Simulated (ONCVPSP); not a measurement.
# Pt, ONCV: a sweep of the qcut of the s channel, part 3 of 3

One potential is built and tested. Then the qcut of the s channel is changed, to learn what it costs or gains.

ONCVPSP 4.0.1; first potential LDA (Perdew-Wang 92), scalar-relativistic. The steps go on from the part before.

## (7) Changed: qcut of the s channel (1/bohr) = 12.1

Contents of Pt.dat:

```
# ATOM AND REFERENCE CONFIGURATION
# atsym  z   nc   nv     iexc    psfile
  Pt 78.00    9    4  -001012      upf
#
#   n    l    f
    1    0    2.00
    2    0    2.00
    2    1    6.00
    3    0    2.00
    3    1    6.00
    3    2   10.00
    4    0    2.00
    4    1    6.00
    4    2   10.00
    4    3   14.00
    5    0    2.00
    5    1    6.00
    5    2    8.50
#
# PSEUDOPOTENTIAL AND OPTIMIZATION
# lmax
    3
#
#   l,   rc,      ep,       ncon, nbas, qcut
    0    1.70    0.00    4    7   12.10
    1    1.50    0.00    5    9   10.70
    2    1.80    0.00    5    9    7.50
    3    0.75    0.00    5   10   21.20
#
# LOCAL POTENTIAL
# lloc, lpopt,  rc(5),   dvloc0
    4    5    0.75    1.00
#
# VANDERBILT-KLEINMAN-BYLANDER PROJECTORs
# l, nproj, debl
    0    1    3.30
    1    1    3.40
    2    2    2.00
    3    2    0.80
#
# MODEL CORE CHARGE
# icmod, fcfact, rcfact
    3    4.25    1.25
#
# LOG DERIVATIVE ANALYSIS
# epsh1, epsh2, depsh
   -6.00    5.00    0.04
#
# OUTPUT GRID
# rlmax, drl
    6.00    0.01
#
# TEST CONFIGURATIONS
# ncnf
    4
# nvcnf
#   n    l    f
    5
    4    3   14.00
    5    0    2.00
    5    1    6.00
    5    2    9.00
    6    0    1.00
#
    4
    4    3   14.00
    5    0    2.00
    5    1    6.00
    5    2    9.00
#
    4
    4    3   14.00
    5    0    2.00
    5    1    6.00
    5    2    8.00
#
    5
    4    3   14.00
    5    0    2.00
    5    1    6.00
    5    2    8.00
    6    0    1.00
#
```

Started as:

```console
$ oncvpsp.x < Pt.dat > Pt.out
```

The output, Pt.out (without the consistency checks and plot data):

```text
ONCVPSP  (Optimized Norm-Conservinng Vanderbilt PSeudopotential)
scalar-relativistic version 4.0.1

[... all-electron levels as in step 2 ...]

Begin loop to  construct optimized pseudo wave functions
and semi-local pseudopoentials for all angular momenta

Calculating optimized projector #   1

 for l=   0

    Fraction of norm inside rc  0.979550
    Optimizing pswf for qcut=  12.09 a_B^-1,  ecut=  73.14 Ha
    Residual kinetic energy error=  4.91D-09 Ha

    Energy error per electron        Cutoff
         Ha          eV             Ha
         0.01000     0.27211       22.96
         0.00100     0.02721       29.35
         0.00010     0.00272       34.74
         0.00001     0.00027       39.00

Calculating optimized projector #   1

 for l=   1

    Fraction of norm inside rc  0.859700
    Optimizing pswf for qcut=  10.70 a_B^-1,  ecut=  57.28 Ha
    Residual kinetic energy error=  1.04D-06 Ha

    Energy error per electron        Cutoff
         Ha          eV             Ha
         0.01000     0.27211       31.46
         0.00100     0.02721       40.34
         0.00010     0.00272       46.91
         0.00001     0.00027       52.10

   Wellstate for l =  2  n =  7
     eigenvalue =   1.2576
     asymptotic potential =   1.7576
     half-point radius =  4.1013

Calculating optimized projector #   1

 for l=   2

    Fraction of norm inside rc  0.687721
    Optimizing pswf for qcut=   7.50 a_B^-1,  ecut=  28.14 Ha
    Residual kinetic energy error=  1.62D-06 Ha

    Energy error per electron        Cutoff
         Ha          eV             Ha
         0.01000     0.27211       15.12
         0.00100     0.02721       19.55
         0.00010     0.00272       23.06
         0.00001     0.00027       26.04

Calculating optimized projector #   2

 for l=   2

    Fraction of norm inside rc  0.075356
    Optimizing pswf for qcut=   7.50 a_B^-1,  ecut=  28.14 Ha
    Residual kinetic energy error=  1.20D-06 Ha

    Energy error per electron        Cutoff
         Ha          eV             Ha
         0.01000     0.27211       13.95
         0.00100     0.02721       18.71
         0.00010     0.00272       22.46
         0.00001     0.00027       25.67

WARNING wellstate: negative energy specified for n= 5 l=  3
WARNING scattering state with energy  0.25000000
WARNING will be used for the first projector

   Wellstate for l =  3  n =  5
     eigenvalue =   0.2500
     asymptotic potential =   0.7500
     half-point radius =  4.8737

Calculating optimized projector #   1

 for l=   3

    Fraction of norm inside rc  0.851457
    Optimizing pswf for qcut=  21.20 a_B^-1,  ecut= 224.72 Ha
    Residual kinetic energy error=  1.30D-03 Ha

    Energy error per electron        Cutoff
         Ha          eV             Ha
         0.01000     0.27211      201.26
         0.00100     0.02721      234.55
         0.00010     0.00272      707.29
         0.00001     0.00027      791.66

Calculating optimized projector #   2

 for l=   3

    Fraction of norm inside rc  0.003611
    Optimizing pswf for qcut=  21.20 a_B^-1,  ecut= 224.72 Ha
    Residual kinetic energy error=  1.93D-05 Ha

    Energy error per electron        Cutoff
         Ha          eV             Ha
         0.01000     0.27211      133.44
         0.00100     0.02721      176.12
         0.00010     0.00272      206.42
         0.00001     0.00027      237.48

Construct Vanderbilt / Kleinmman-Bylander projectors

B matrix Hermiticity error, ll=   2
   1   2   -2.1114E-04

  Orthonormal projector coefficients  1.3156E+01  1.0196E+00

B matrix Hermiticity error, ll=   3
   1   2    3.7294E-04

  Orthonormal projector coefficients -4.9474E+01 -1.5887E+01

Model core correction analysis
  based on d2Exc/dn_idn_j

d2excae - all-electron derivatives

   -2.869030D-02   -1.117728D-02   -7.932357D-03   -3.366855D-03
   -1.117720D-02   -2.641435D-02   -2.320949D-02   -1.272304D-02
   -7.932317D-03   -2.320953D-02   -2.281242D-02   -1.548197D-02
   -3.366849D-03   -1.272309D-02   -1.548198D-02   -1.768398D-02

d2excps - pseudofunction derivatives with no core correction

   -5.674159D-02   -1.855104D-02   -1.015033D-02   -3.837243D-03
   -1.855111D-02   -2.738267D-02   -2.455173D-02   -1.342749D-02
   -1.015032D-02   -2.455173D-02   -2.493651D-02   -1.650902D-02
   -3.837254D-03   -1.342754D-02   -1.650905D-02   -1.810337D-02

rms 2nd derivative error    7.575593E-03

rmatch, rhocmatch    0.6017   65.9447

Teter function model core charge with specified parameters

d2excps - pseudofunction derivatives with core correction

   -4.268775D-02   -1.517356D-02   -8.773868D-03   -3.417559D-03
   -1.517353D-02   -2.522298D-02   -2.328110D-02   -1.300413D-02
   -8.773834D-03   -2.328108D-02   -2.409812D-02   -1.622084D-02
   -3.417556D-03   -1.300416D-02   -1.622086D-02   -1.800195D-02

rms 2nd derivative error    3.822013E-03

Pseudoatom total energy -524.343353

Diagnostic tests using Vanderbilt-Kleinman-Bylander pseudopotentials
  1 or more projectors used as specified by nproj input data

   l    rcore       rmatch      e in        delta e   norm test  slope test

   0   1.7039590   1.7556949  -4.2862531   0.0000029   1.0000137   0.9999890

   1   1.5028013   1.5484296  -2.5976950  -0.0000090   0.9999935   1.0000055

   2   1.8090016   1.8639268  -0.7423915  -0.0000010   1.0000953   1.0001086
   2   1.8090016   1.8639268   1.2576085   0.0000249   1.0003518   1.0003518

   3   0.7508199   0.7736164  -3.1218414  -0.0000520   1.0007063   1.0007316
   3   0.7508199   0.7736164   0.2500000  -0.0000337   1.0011483   1.0011483

 Testing for bound ghosts
   n   l    E NL Schr. Eq   E Basis Diag.   E Cutoff

       0                      -16.549475     44.67  WARNING - GHOST(-)
   1   0       -4.286250       -4.285916     44.67

       1                       -3.470720    134.50  WARNING - GHOST(-)
   2   1       -2.597704       -2.597694    134.50

   3   2       -0.742393       -0.741739    135.47

   4   3       -3.121893       -3.120798   1084.51

 Testing for highly-localized positive-energy ghosts
       l    <radius>/rc     E Basis Diag.   E Cutoff

Test configuration 0

   n   l     f        eae           eps        diff
   1   0  2.0000-2880.78462897
   2   0  2.0000 -506.56044469
   2   1  6.0000 -439.20865082
   3   0  2.0000 -119.38049085
   3   1  6.0000  -99.77180007
   3   2 10.0000  -78.48353898
   4   0  2.0000  -26.04591293
   4   1  6.0000  -19.61392513
   4   2 10.0000  -11.80485128
   4   3 14.0000   -3.12184139   -3.12189338   -5.20D-05
   5   0  2.0000   -4.28625308   -4.28625021    2.86D-06
   5   1  6.0000   -2.59769504   -2.59770399   -8.95D-06
   5   2  8.5000   -0.74239152   -0.74239255   -1.03D-06

    Total energies and differences
      AE_ref= -1.84025678D+04  AE_tst= -1.84025678D+04  dif=  0.00D+00
      PS_ref= -5.24343353D+02  PS_tst= -5.24343353D+02  dif=  3.87D-12
      PSP excitation error= -3.87D-12

Test configuration 1

psatom: WARNING lschvkbb convergence error n,l,iter=   2   0   2
ea(ii),et,emin,emax -4.870066E-01 -5.357072E-01 -5.357072E-01 -5.357072E-01
run_config: WARNING for fully non-local PS atom, stg. 2
 WARNING no output for configuration 2

Test configuration 2

   n   l     f        eae           eps        diff
   1   0  2.0000-2880.55721376
   2   0  2.0000 -506.33242516
   2   1  6.0000 -438.98065521
   3   0  2.0000 -119.15286410
   3   1  6.0000  -99.54417528
   3   2 10.0000  -78.25581593
   4   0  2.0000  -25.81842067
   4   1  6.0000  -19.38643600
   4   2 10.0000  -11.57735517
   4   3 14.0000   -2.89450704   -2.89444998    5.71D-05
   5   0  2.0000   -4.06076041   -4.06064043    1.20D-04
   5   1  6.0000   -2.37492282   -2.37485935    6.35D-05
   5   2  9.0000   -0.53628814   -0.53626920    1.89D-05

    Total energies and differences
      AE_ref= -1.84025678D+04  AE_tst= -1.84028869D+04  dif= -3.19D-01
      PS_ref= -5.24343353D+02  PS_tst= -5.24662422D+02  dif= -3.19D-01
      PSP excitation error=  2.82D-05

Test configuration 3

   n   l     f        eae           eps        diff
   1   0  2.0000-2881.02954710
   2   0  2.0000 -506.80609368
   2   1  6.0000 -439.45428084
   3   0  2.0000 -119.62541356
   3   1  6.0000 -100.01672073
   3   2 10.0000  -78.72861633
   4   0  2.0000  -26.29049736
   4   1  6.0000  -19.85848765
   4   2 10.0000  -12.04940143
   4   3 14.0000   -3.36611719   -3.36632671   -2.10D-04
   5   0  2.0000   -4.52765628   -4.52787714   -2.21D-04
   5   1  6.0000   -2.83555918   -2.83569034   -1.31D-04
   5   2  8.0000   -0.96190439   -0.96195028   -4.59D-05

    Total energies and differences
      AE_ref= -1.84025678D+04  AE_tst= -1.84021424D+04  dif=  4.25D-01
      PS_ref= -5.24343353D+02  PS_tst= -5.23917792D+02  dif=  4.26D-01
      PSP excitation error= -7.86D-05

Test configuration 4

psatom: WARNING lschvkbb convergence error n,l,iter=   2   0   2
ea(ii),et,emin,emax -8.280227E-01 -9.108250E-01 -9.108250E-01 -9.108250E-01
run_config: WARNING for fully non-local PS atom, stg. 2
 WARNING no output for configuration 5
```

Wall time 6 s (1 thread, shared host).

The projector energies used in the f channel were -3.122, 0.250 Ha; the program set a typed value aside.

2 tests gave no usable energy difference (4f14 5s2 5p6 5d9 6s1; 4f14 5s2 5p6 5d8 6s1).

Excitation and ionisation energies from 4f14 5s2 5p6 5d8.5, with the error of the potential.

```tsv
valence configuration	charge	ΔE all-electron (eV)	error AE − PS (meV)
4f14 5s2 5p6 5d9	+1	-8.682	+0.8
4f14 5s2 5p6 5d8	+2	11.578	-2.1
```

Compared with the first run, the loose cutoff stays at 235 Ha, the largest error in the tests that it solved is -2.1 meV (4f14 5s2 5p6 5d8), a bound ghost remains (s, p) and the phase difference near zero goes from 0.50 to 0.32 rad.

## (8) Results

The summary covers parts 1 to 3.

Cutoffs, loose and tight: the cutoffs (Ha) at which the residual kinetic energy of the hardest occupied pseudo-wave falls to 1 and 0.1 mHa per electron; empty and scattering waves don't count. The number of plane waves in a given cell goes as the cutoff to the power 3/2; it is given for the loose cutoff, relative to the first potential. Test errors are all-electron less pseudo. The phase difference is the largest within 0.5 Ha of zero, over the channels with partial waves. 4 further runs were made in the same way; their inputs and logs are not shown.

| qcut of the s channel (1/bohr) | outcome | cutoff, loose | cutoff, tight | plane waves, relative | bound ghosts | largest test error (meV) | phase difference near zero (rad) | swept channel's first wave, loose cutoff |
| --- | --- | --- | --- | --- | --- | --- | --- | --- |
| 5.5 | generated | 235 Ha | 707 Ha | 1.00 | s, p | +1791 (1 test unsolved) | 0.723 | 12 Ha |
| 7 | generated | 235 Ha | 707 Ha | 1.00 | s, p | +1388 | 0.585 | 18 Ha |
| 8.1 | generated | 235 Ha | 707 Ha | 1.00 | s, p | +1154 | 0.510 | 21 Ha |
| 8.3 (first) | generated | 235 Ha | 707 Ha | 1.00 | s, p | +1116 | 0.497 | 22 Ha |
| 9.6 | generated | 235 Ha | 707 Ha | 1.00 | s, p | -2.1 (2 tests unsolved) | 0.359 | 28 Ha |
| 10.6 | generated | 235 Ha | 707 Ha | 1.00 | s, p | -2.1 (2 tests unsolved) | 0.343 | 29 Ha |
| 12.1 | generated | 235 Ha | 707 Ha | 1.00 | s, p | -2.1 (2 tests unsolved) | 0.319 | 29 Ha |

What this shows: Over this range the loose cutoff stays at 235 Ha. As the qcut of the s channel grows from 5.5 to 12.1, the cutoff of the swept channel's first wave rises from 12 Ha to 29 Ha. The largest test error is 1388 meV at 7, 1154 meV at 8.1 and 1116 meV at 8.3. Runs with unsolved tests are left out of that trend. Every potential shown has a bound ghost; this setting does not remove it.

The first potential by itself. A bound ghost (s, p) makes it unfit for use: electrons can fall into a state that the atom doesn't have. By total energies transferability is poor: the largest error is 1116 meV on 6.8 eV, for 4f14 5s2 5p6 5d8 6s1. The potential is very hard: the looser tolerance needs 235 Ha. The tighter tolerance needs 707 Ha, and converged work needs a cutoff nearer that. At the looser tolerance the 4f wave is the slowest; 5p needs 40 Ha.
